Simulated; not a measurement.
**GdO: the effect of functional**

Crystal: GdO.

```
Gd O
1.0
     3.11330    0.00000    0.00000
    -1.55665    2.69620    0.00000
     0.00000    0.00000    3.03843
Gd O
1 1
Cartesian
  0.0000 0.0000 0.0000
  1.5566 0.8987 1.5192
```

The cell comes from a database or a generator and needn't be the stable form of this composition.

Alike in all runs:

* Program: an electronic-structure code
* Task: projected density of states
* Potentials or basis: built-in PAW
* k mesh: 6 × 6 × 5
* Occupations: fermi-dirac, width 0.05 eV
* Spin: collinear spin, ferromagnetic start
* Starting moments: [7.0, 0.0] μB

One run gave: pressure 37.6 GPa; moment 7.52 μB. Which functional did it use?
A. RPBE
B. r2SCAN
C. r2SCAN0
D. PBE
E. PBE0

A.

| functional | cutoff | pressure (GPa) | moment (μB) |
| --- | --- | --- | --- |
| LDA | 420 eV (not typed: the program's choice for these potentials) | 16.9 | 6.90 |
| PBE | 420 eV (not typed: the program's choice for these potentials) | 32.5 | 7.44 |
| PBEsol | 420 eV (not typed: the program's choice for these potentials) | 22.8 | 7.09 |
| RPBE | 420 eV (not typed: the program's choice for these potentials) | 37.6 | 7.52 |
| revPBE | 420 eV (not typed: the program's choice for these potentials) | 36.2 | 7.51 |
| BLYP | 420 eV (not typed: the program's choice for these potentials) | 39.0 | 6.76 |
| r2SCAN | 500 eV (not typed: the program's choice for these potentials) | 34.0 | 7.82 |
| HSE06 | 420 eV (not typed: the program's choice for these potentials) | 34.3 | 7.88 |
| PBE0 | 420 eV (not typed: the program's choice for these potentials) | 34.7 | 7.89 |
| r2SCAN0 | 500 eV (not typed: the program's choice for these potentials) | 35.2 | 7.96 |

Caveats: all runs use coarse meshes; spin-orbit coupling is left out, which moves the levels of the heavy elements; a cell with one magnetic atom can't hold antiferromagnetic order, which such compounds often take; the density of states is complete only up to the lowest level of the last band computed; the PAW data sets come from PBE, with cores solved anew for the run's functional, which leaves a small shift of forces and pressure (some runs); the pressure on the cell as given is tens of GPa (some runs); without U or exact exchange the f levels are misplaced, which can close gaps and shift moments and volumes (some runs); the magnetic or orbital state may not be the lowest (some runs).

Timing: 10 timed runs behind this (inputs of 2 atoms) took 4.5 to 82 s of wall time each (median 10 s), on 2 threads of Arm Neoverse V2. Launch command: `dft run input.yaml --threads 2 --pin off --max-ram 5632MiB --backend cpu --events-out ev --progress --plain --runs-dir out`. The hosts were shared with other jobs. The program was a development build.
